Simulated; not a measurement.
# SiC5: one candidate of a structure search, part 3 of 3

Aim: relax a trial structure of SiC5 and see where it ends.

DFT PBE, scalar-relativistic, plane waves, PAW.

## (6) Relaxation on the finer mesh

The end of the coarse run is made exact in the group found at a tolerance of 0.06 Å and reduced to its primitive cell.

input.yaml

```yaml
crystal:
  lattice:
    - [3.3018901444, 0.0, 0.0]
    - [-1.6509450722, 2.8595207456, 0.0]
    - [0.0, 0.0, 6.1783451667]
  atoms:
    - { symbol: Si, position: [0.0, 0.0, 0.5] }
    - { symbol: C, position: [0.0, 0.0, 0.8029255891] }
    - { symbol: C, position: [0.0, 0.0, 0.1970744109] }
    - { symbol: C, position: [0.5, 0.0, 0.0] }
    - { symbol: C, position: [0.0, 0.5, 0.0] }
    - { symbol: C, position: [0.5, 0.5, 0.0] }
basis:
  ecutwfc: 420
kpoints:
  mp_grid: { grid: [12, 12, 6] }
hamiltonian:
  xc: pbe
scf:
  occupations: { method: gaussian, width: 0.1 }
output:
  forces: true
  stress: true
  eigenvalues: true
relax:
  adjacent_minimum: "off"
  f_tol: 0.01
  max_steps: 80
  cell: { stress_tol: 0.05 }
```

Command:

```
dft run input.yaml --threads 1 --pin off --max-ram 2560MiB --backend cpu --events-out ev --progress --plain --runs-dir out
```

What it wrote:

```text
Warning: RAYON_NUM_THREADS=1 ignored (pool sized by the plan → 1); use --threads N
Engine: dft, x86_64-unknown-linux-gnu
Pseudopotentials: kind: paw
Pseudopotential: Si, paw, valence charge 4, recommended cutoff 420 eV (normal), Si.paw
Pseudopotential: C, paw, valence charge 4, recommended cutoff 420 eV (normal), C.paw
Functional definition: PBE
  parameter kappa = 0.804
  parameter beta = 0.06672455060314922
  exchange = pbe_x(kappa = kappa, mu = beta*pi^2/3)
  correlation = pbe_c(beta = beta)
Crystal: 6 atoms, lattice volume = 58.335 Å³
Basis set: ecut = 420 eV, 1161 PW (Γ), exchange–correlation on 48×48×90 points (8 copies of the dense FFT grid, shifted against one another)
Bands: 18, of which v1, the nominal top of the filled ones, is band 12 counted from 1 (11 counted from 0)
Symmetry: 24 space group operations
Space group: P6/mmm (ITA 191), of the structure as read, at distance tolerance 3.9e-5 Å
k-points: 76 of 864
Non-local potential: Si, projectors of the file, l = 0: 2, l = 1: 2, l = 2: 2
Non-local potential: C, projectors of the file, l = 0: 2, l = 1: 2, l = 2: 1
PAW form: soft (Blöchl's): semilocal exchange-correlation on the pseudo side does not see the compensation charge
PAW one-centre angular grid: Si, 110 points (default); XC on 64 Gauss nodes
PAW one-centre angular grid: C, 110 points (default); XC on 64 Gauss nodes
Initial density: superposition of atomic densities (neutral atoms: chi_scale 0, normalization atom), corrected by the library's trained network
Initial wavefunctions: pseudopotential atomic-orbital guess
Functional: x = pbe(κ = 0.804, μ = 0.2195149727645171), c = pbe(β = 0.06672455060314922)
SCF iter   1: F=—  HF=-1870.856416 eV  |F-HF|=—  |Δ(HF+E_count)|=         —  Δρ=8.09e-3  dr2=6.70e-2  ethr=1.77e-3  ⟨swp⟩=5.5  Hψ=7107  notcnv=0  defer=1
preconditioner: auto → Kerker (q_TF=auto, 2.353 Å⁻¹)  [metal: Δε(μ)=0.007 eV  Ē_g=10.430 eV  σ=0.100 eV  W_gap=0.04  n_scr=10 (ndim 8)  ℏωp=23.8 eV  f_vac=0.000  D(μ)=2.59/eV (n_scr^D=22)]
SCF iter   2: F=—  HF=-1870.853603 eV  |F-HF|=—  |Δ(HF+E_count)|=   2.81e-3  Δρ=4.82e-3  dr2=2.77e-2  ethr=2.79e-4  ⟨swp⟩=1.0  Hψ=1976  notcnv=0  defer=1
SCF iter   3: F=—  HF=-1870.851274 eV  |F-HF|=—  |Δ(HF+E_count)|=   2.33e-3  Δρ=8.87e-4  dr2=5.18e-4  ethr=1.15e-4  ⟨swp⟩=1.9  Hψ=1395  notcnv=0  defer=1
SCF iter   4: F=—  HF=-1870.851296 eV  |F-HF|=—  |Δ(HF+E_count)|=   2.14e-5  Δρ=2.00e-4  dr2=2.72e-5  ethr=2.16e-6  ⟨swp⟩=2.3  Hψ=1946  notcnv=0  defer=1
SCF iter   5: F=—  HF=-1870.851348 eV  |F-HF|=—  |Δ(HF+E_count)|=   5.26e-5  Δρ=3.88e-5  dr2=7.99e-7  ethr=1.13e-7  ⟨swp⟩=2.2  Hψ=1997  notcnv=0  defer=1
SCF iter   6: F=-1870.851348 eV  HF=-1870.851348 eV  |F-HF|=3.86e-9  |Δ(HF+E_count)|=   1.70e-7  Δρ=6.55e-6  dr2=3.05e-8  ethr=4.17e-10  ⟨swp⟩=8.9  Hψ=6666  notcnv=0
SCF 1 converged in 6 iterations: F = -1870.851348 eV  dr2 = 3.05e-8
relax step   1: F+E_penalty+E_count = -1870.85134835 eV  Δ(F+E_penalty+E_count) = +0.000e0 eV  max|allowed force component| = 1.608e-2 eV/Å  Δτ_max = 0.0000 Å  P = +0.106 GPa  Ω = 58.335 Å³  (6 SCF iters, dr2 threshold 1.00e-7 eV, accepted)
Crystal: 6 atoms, lattice volume = 58.354 Å³
Initial density: handed on by an earlier stage of this run
Initial wavefunctions: those handed on with the density
iter 1 solved again at ethr=1.51e-7 eV; its pass at ethr=3.10e-3 eV (dr2=3.63e-5 eV) is discarded
SCF iter   1: F=—  HF=-1870.851573 eV  |F-HF|=—  |Δ(HF+E_count)|=         —  Δρ=2.51e-4  dr2=4.00e-5  ethr=1.51e-7  ⟨swp⟩=2.2  Hψ=8348  notcnv=0
preconditioner: auto → Kerker (q_TF=auto, 2.353 Å⁻¹)  [metal: Δε(μ)=0.024 eV  Ē_g=10.436 eV  σ=0.100 eV  W_gap=0.14  n_scr=10 (ndim 8)  ℏωp=23.8 eV  f_vac=0.000  D(μ)=2.66/eV (n_scr^D=22)]
SCF iter   2: F=—  HF=-1870.851612 eV  |F-HF|=—  |Δ(HF+E_count)|=   3.89e-5  Δρ=1.32e-4  dr2=1.08e-5  ethr=1.51e-7  ⟨swp⟩=1.0  Hψ=1368  notcnv=0
iter 3 did not close the SCF: its close was put off for the readings that it lacked (scf_convergence_deferred on its scf_iter line)
SCF iter   3: F=-1870.851609 eV  HF=-1870.851609 eV  |F-HF|=5.00e-8  |Δ(HF+E_count)|=   2.69e-6  Δρ=1.46e-5  dr2=1.50e-7  ethr=4.48e-8  ⟨swp⟩=2.5  Hψ=1921  notcnv=0
iter 4 did not close the SCF: its close was put off for the readings that it lacked (scf_convergence_deferred on its scf_iter line)
SCF iter   4: F=-1870.851609 eV  HF=-1870.851609 eV  |F-HF|=4.64e-10  |Δ(HF+E_count)|=   1.22e-8  Δρ=4.05e-6  dr2=1.21e-8  ethr=6.25e-10  ⟨swp⟩=2.3  Hψ=2055  notcnv=0
iter 5 did not close the SCF: its close was put off for the readings that it lacked (scf_convergence_deferred on its scf_iter line)
SCF iter   5: F=-1870.851609 eV  HF=-1870.851609 eV  |F-HF|=1.18e-10  |Δ(HF+E_count)|=   2.73e-9  Δρ=8.92e-7  dr2=6.62e-10  ethr=5.06e-11  ⟨swp⟩=2.4  Hψ=2122  notcnv=0
SCF iter   6: F=-1870.851609 eV  HF=-1870.851609 eV  |F-HF|=4.09e-12  |Δ(HF+E_count)|=  2.48e-10  Δρ=1.38e-7  dr2=1.05e-11  ethr=2.76e-12  ⟨swp⟩=1.0  Hψ=3779  notcnv=0
SCF 2 converged in 6 iterations: F = -1870.851609 eV  dr2 = 1.05e-11
relax step   2: F+E_penalty+E_count = -1870.85160928 eV  Δ(F+E_penalty+E_count) = -2.609e-4 eV  max|allowed force component| = 2.000e-2 eV/Å  Δτ_max = 0.0008 Å  P = +0.087 GPa  Ω = 58.354 Å³  energy of the carried Pulay correction = -4.922e-5 eV  (6 SCF iters, dr2 threshold 6.00e-7 eV, accepted)
Crystal: 6 atoms, lattice volume = 58.411 Å³
iter 1 solved again at ethr=5.28e-7 eV; its pass at ethr=3.10e-3 eV (dr2=1.27e-4 eV) is discarded
SCF iter   1: F=—  HF=-1870.851662 eV  |F-HF|=—  |Δ(HF+E_count)|=         —  Δρ=4.29e-4  dr2=1.39e-4  ethr=5.28e-7  ⟨swp⟩=2.1  Hψ=8161  notcnv=0
preconditioner: auto → Kerker (q_TF=auto, 2.352 Å⁻¹)  [metal: Δε(μ)=0.026 eV  Ē_g=10.431 eV  σ=0.100 eV  W_gap=0.14  n_scr=10 (ndim 8)  ℏωp=23.8 eV  f_vac=0.000  D(μ)=2.70/eV (n_scr^D=22)]
SCF iter   2: F=—  HF=-1870.851685 eV  |F-HF|=—  |Δ(HF+E_count)|=   2.26e-5  Δρ=2.35e-4  dr2=4.25e-5  ethr=5.28e-7  ⟨swp⟩=1.0  Hψ=1368  notcnv=0
iter 3 did not close the SCF: its close was put off for the readings that it lacked (scf_convergence_deferred on its scf_iter line)
SCF iter   3: F=-1870.851673 eV  HF=-1870.851673 eV  |F-HF|=1.64e-7  |Δ(HF+E_count)|=   1.14e-5  Δρ=2.47e-5  dr2=4.21e-7  ethr=1.77e-7  ⟨swp⟩=2.4  Hψ=1958  notcnv=0
iter 4 did not close the SCF: its close was put off for the readings that it lacked (scf_convergence_deferred on its scf_iter line)
SCF iter   4: F=-1870.851673 eV  HF=-1870.851673 eV  |F-HF|=5.44e-9  |Δ(HF+E_count)|=   8.08e-8  Δρ=6.71e-6  dr2=2.80e-8  ethr=1.75e-9  ⟨swp⟩=2.2  Hψ=2054  notcnv=0
iter 5 did not close the SCF: its close was put off for the readings that it lacked (scf_convergence_deferred on its scf_iter line)
SCF iter   5: F=-1870.851673 eV  HF=-1870.851673 eV  |F-HF|=2.81e-10  |Δ(HF+E_count)|=  9.76e-10  Δρ=1.34e-6  dr2=1.46e-9  ethr=1.17e-10  ⟨swp⟩=2.5  Hψ=2106  notcnv=0
SCF iter   6: F=-1870.851673 eV  HF=-1870.851673 eV  |F-HF|=3.64e-12  |Δ(HF+E_count)|=  1.22e-10  Δρ=2.58e-7  dr2=4.93e-11  ethr=6.10e-12  ⟨swp⟩=1.0  Hψ=3661  notcnv=0
SCF 3 converged in 6 iterations: F = -1870.851673 eV  dr2 = 4.93e-11
relax step   3: F+E_penalty+E_count = -1870.85167340 eV  Δ(F+E_penalty+E_count) = -6.412e-5 eV  max|allowed force component| = 8.986e-3 eV/Å  Δτ_max = 0.0003 Å  P = -0.009 GPa  Ω = 58.411 Å³  energy of the carried Pulay correction = -1.926e-4 eV  (6 SCF iters, dr2 threshold 6.00e-7 eV, accepted)
Initial wavefunctions: pseudopotential atomic-orbital guess (no wavefunctions were taken with the density)
iter 1 solved again at ethr=1.61e-7 eV; its pass at ethr=3.10e-3 eV (dr2=3.87e-5 eV) is discarded
SCF iter   1: F=—  HF=-1870.851795 eV  |F-HF|=—  |Δ(HF+E_count)|=         —  Δρ=1.42e-5  dr2=1.45e-8  ethr=1.61e-7  ⟨swp⟩=3.2  Hψ=10779  notcnv=0
eigensolver tolerance schedule: the retry pair's looser diagonalisation over-reported the residual by 2659.35 of it (diagonalisation noise at 0.16 of the residual, at the tolerance the schedule requests for it); recorded, not acted on — ethr = c·dr2/N_el stays at c = 1.0e-1
preconditioner: auto → Kerker (q_TF=auto, 2.352 Å⁻¹)  [metal: Δε(μ)=0.025 eV  Ē_g=10.431 eV  σ=0.100 eV  W_gap=0.14  n_scr=10 (ndim 8)  ℏωp=23.8 eV  f_vac=0.000  D(μ)=2.70/eV (n_scr^D=22)]
SCF iter   2: F=—  HF=-1870.851841 eV  |F-HF|=—  |Δ(HF+E_count)|=   4.55e-5  Δρ=7.87e-6  dr2=5.35e-9  ethr=6.06e-11  ⟨swp⟩=3.1  Hψ=2912  notcnv=0
SCF iter   3: F=—  HF=-1870.851841 eV  |F-HF|=—  |Δ(HF+E_count)|=   2.34e-8  Δρ=2.69e-6  dr2=6.27e-10  ethr=2.23e-11  ⟨swp⟩=2.8  Hψ=2381  notcnv=0
iter 4 did not close the SCF: its close was put off for the readings that it lacked (scf_convergence_deferred on its scf_iter line)
SCF iter   4: F=-1870.851841 eV  HF=-1870.851841 eV  |F-HF|=3.87e-12  |Δ(HF+E_count)|=   3.10e-9  Δρ=1.24e-7  dr2=7.78e-12  ethr=2.61e-12  ⟨swp⟩=2.0  Hψ=2292  notcnv=0
iter 5 did not close the SCF: its close was put off for the readings that it lacked (scf_convergence_deferred on its scf_iter line)
SCF iter   5: F=-1870.851841 eV  HF=-1870.851841 eV  |F-HF|=4.55e-13  |Δ(HF+E_count)|=  2.27e-13  Δρ=2.06e-8  dr2=3.10e-13  ethr=1.00e-12  ⟨swp⟩=1.0  Hψ=1368  notcnv=0
iter 6 did not close the SCF: its close was put off for the readings that it lacked (scf_convergence_deferred on its scf_iter line)
SCF iter   6: F=-1870.851841 eV  HF=-1870.851841 eV  |F-HF|=0.00e0  |Δ(HF+E_count)|=    0.00e0  Δρ=6.52e-9  dr2=3.82e-14  ethr=1.00e-12  ⟨swp⟩=1.0  Hψ=1368  notcnv=0
iter 7 did not close the SCF: its close was put off for the readings that it lacked (scf_convergence_deferred on its scf_iter line)
SCF iter   7: F=-1870.851841 eV  HF=-1870.851841 eV  |F-HF|=2.27e-13  |Δ(HF+E_count)|=  4.55e-13  Δρ=1.73e-9  dr2=2.50e-15  ethr=1.00e-12  ⟨swp⟩=1.0  Hψ=1368  notcnv=0
SCF iter   8: F=-1870.851841 eV  HF=-1870.851841 eV  |F-HF|=4.55e-13  |Δ(HF+E_count)|=  4.55e-13  Δρ=4.79e-10  dr2=1.44e-16  ethr=1.00e-12  ⟨swp⟩=1.8  Hψ=3126  notcnv=0
SCF 4 converged in 8 iterations: F = -1870.851841 eV  dr2 = 1.44e-16
relax step   4: F+E_penalty+E_count = -1870.85184099 eV  Δ(F+E_penalty+E_count) = -1.676e-4 eV  max|allowed force component| = 9.029e-3 eV/Å  Δτ_max = 0.0000 Å  P = -0.004 GPa  Ω = 58.411 Å³  stress off target by 4.76e-2 GPa  SCF on the basis re-selected at this cell (its energy is not comparable with the rows above)  (8 SCF iters)
basis re-selected at this cell: Δ(F+E_penalty+E_count) = -1.676e-4 eV, ΔP = +0.005 GPa vs the last step (what re-selecting the basis moved, of the pressure what is left beyond the Pulay correction that the steps carried, after the strain that the cell walked since its last selection, with what the two solves' SCF thresholds leave and, on support functions, any second-order correction that the steps lacked; it is no measure of the basis error at this ecutwfc). This SCF's stress stands 4.76e-2 GPa from its target on what of the cell is left free (relax.cell.stress_tol is 5.00e-2 GPa) and its largest allowed force component is 9.03e-3 eV/Å (relax.f_tol is 1.00e-2 eV/Å): within both
SCF converged after 8 iterations
Free energy (F): -1870.851841 eV
Harris-Foulkes:  -1870.851841 eV  (|F-HF|=4.55e-13)
Internal energy: -1870.838357 eV  (E = F + TS)
E sigma→0 (E₀):  -1870.845099 eV
Entropy (-TS):   -0.013484 eV (-2.247 meV/atom)
Fermi energy:    8.791284 eV
--- Per-component energies (eV) ---
  E_band       = 12.251897
  E_kinetic    = 461.146933
  E_local      = -938.333092  (includes V_loc(G=0)·N_el)
  E_nonlocal   = 162.315933
  E_hartree    = 346.046644
  E_xc         = -289.613997
  E_vxc        = -337.003263  (∫ρ·V_xc dr)
  E_paw        = -1002.607661  (= ΣΔE_a)
  E_vpaw       = -27.967930  (= ΣTr[D̂ρ^β])
  E_aug_tail   = 0.000027  (compensation charges beyond the density's cutoff)
  E_ewald      = -609.793145
  E_smearing   = -0.013484  (= −TS)
  E_closure    = -0.000000  (closes the sum)
  Σ components = -1870.851841   (vs F -1870.851841, Δ=0.00e0)
--- Forces (eV/Å), atoms counted from 1 ---
  atom   1  Si     0.00000000     0.00000000     0.00000000
  atom   2  C      0.00000000    -0.00000000     0.00902903
  atom   3  C      0.00000000     0.00000000    -0.00902903
  atom   4  C     -0.00000000     0.00000000     0.00000000
  atom   5  C      0.00000000    -0.00000000    -0.00000000
  atom   6  C     -0.00000000    -0.00000000     0.00000000
  max |Σ_I F_I| component: 2.31e-18 eV/Å
--- Stress (GPa, compression-positive) ---
       -0.030314       0.000000       0.000000
        0.000000      -0.030314       0.000000
        0.000000       0.000000       0.047609
  P = ⅓ Tr σ = -0.0043 GPa (-0.043 kbar)
--- Band table (eV; the first three rows and the last of 76) ---
  k-point 0: bands = ["-12.7460", "-4.6999", "-3.4529", "-3.1259", "0.3248", "0.3248", "2.7537", "3.5511", "4.6904", "4.6904", "8.0552", "8.0552", "8.3450", "10.4227", "10.4227", "10.4550", "10.7421", "10.7421"]
  k-point 1: bands = ["-12.7438", "-4.9035", "-3.4529", "-2.7171", "0.3262", "0.3262", "1.9075", "4.2445", "4.6908", "4.6908", "7.9698", "7.9698", "8.0333", "10.6204", "10.6204", "10.7374", "10.7374", "10.8494"]
  k-point 2: bands = ["-12.7394", "-5.1842", "-3.4527", "-1.8473", "0.3291", "0.3291", "0.7224", "4.6918", "4.6918", "4.9911", "7.5062", "7.8232", "7.8232", "10.7265", "10.7265", "11.0275", "11.0275", "11.5162"]
  k-point 75: bands = ["-8.4817", "-8.4817", "-7.2393", "-2.8279", "0.8335", "1.7552", "1.7552", "3.6671", "4.0624", "4.0624", "7.4750", "7.4750", "9.4471", "9.5562", "9.5562", "11.7381", "13.3697", "13.3697"]
--- Relaxed structure (3 steps of the walk, 3 accepted, 1 SCFs on fresh bases) ---
  F+E_penalty+E_count = -1870.85184099 eV   max|allowed force component| = 9.029e-3 eV/Å   (the final SCF, on the basis selected at the relaxed cell)
  cell:  # Å, volume = 58.4109 Å³
    - [3.2989635365452523, 4.372493355388545e-34, -1.3411741870175921e-19]
    - [-1.6494817682726262, 2.856986228806742, 6.705870935087919e-20]
    - [-2.5095435322257617e-19, -9.204309806790175e-34, 6.197383676112357]
  atoms:
    - { symbol: Si, position: [0.0, 4.750268133978233e-37, 0.5] }
    - { symbol: C, position: [3.0231899378475265e-21, -2.0923104103968955e-35, 0.8028382724818944] }
    - { symbol: C, position: [-3.0231899378475505e-21, 2.3977891919358014e-35, 0.19716172751810548] }
    - { symbol: C, position: [0.49999999999999994, -2.0243450355569104e-36, 0.0] }
    - { symbol: C, position: [4.115608251595615e-40, 0.49999999999999994, -7.52316384526264e-37] }
    - { symbol: C, position: [0.49999999999999994, 0.49999999999999994, 0.0] }
```

It took 23 s on 1 thread of Intel Xeon Platinum 8259CL at 2.50GHz (Skylake/Cascade Lake), shared host; peak memory 0.42 GiB.

The steps of the relaxation:

```
step  energy from step 1 (eV/cell)  largest force component (eV/Å)  pressure (GPa)  volume (Å³)
   1                        0.0000                          0.0161            0.11        58.33
   2                       -0.0003                          0.0200            0.09        58.35
   3                       -0.0003                          0.0090           -0.01        58.41
   4                       -0.0005                          0.0090            0.00        58.41
```

Step 1 is the start. Step 4 repeats the geometry before it on a plane-wave basis chosen anew for that cell, so its energy need not be comparable with the rows above.

|  | before | after | change |
| --- | --- | --- | --- |
| a (Å) | 3.302 | 3.299 | -0.1 % |
| b (Å) | 3.302 | 3.299 | -0.1 % |
| c (Å) | 6.178 | 6.197 | +0.3 % |
| volume (Å³/atom) | 9.72 | 9.74 | +0.1 % |
| shortest distance (Å) | 1.651 | 1.649 | -0.1 % |
| space group (0.01 Å) | P6/mmm | P6/mmm | same |

Forces and stress were held to the start's 24 operations: a distortion of lower symmetry was not tested.

## (7) Results

This closing draws on all 3 parts. Changes of volume or cell count from the first structure of part 1.

| quantity | value |
| --- | --- |
| symmetry at the end (tolerance 0.05 Å) | space group P6/mmm (No. 191) |
| conventional cell | a = 3.299 Å, b = 3.299 Å, c = 6.197 Å, α = 90.00°, β = 90.00°, γ = 120.00° |
| volume | 9.74 Å³/atom |
| energy over the elements | +3.28 eV/atom |
| gap on the mesh | none (metal) |

The space group P6/mmm (No. 191) is kept, and the volume per atom shrinks by 37.2 % from the first guess. With a positive formation energy it can't be a ground state. No finished test with a distortion of lower symmetry is shown, so the end may be a saddle point. Where forces pass 15 eV/Å atoms stand far too close, the PAW spheres overlap strongly and those numbers are rough. Other magnetic orders were not searched.
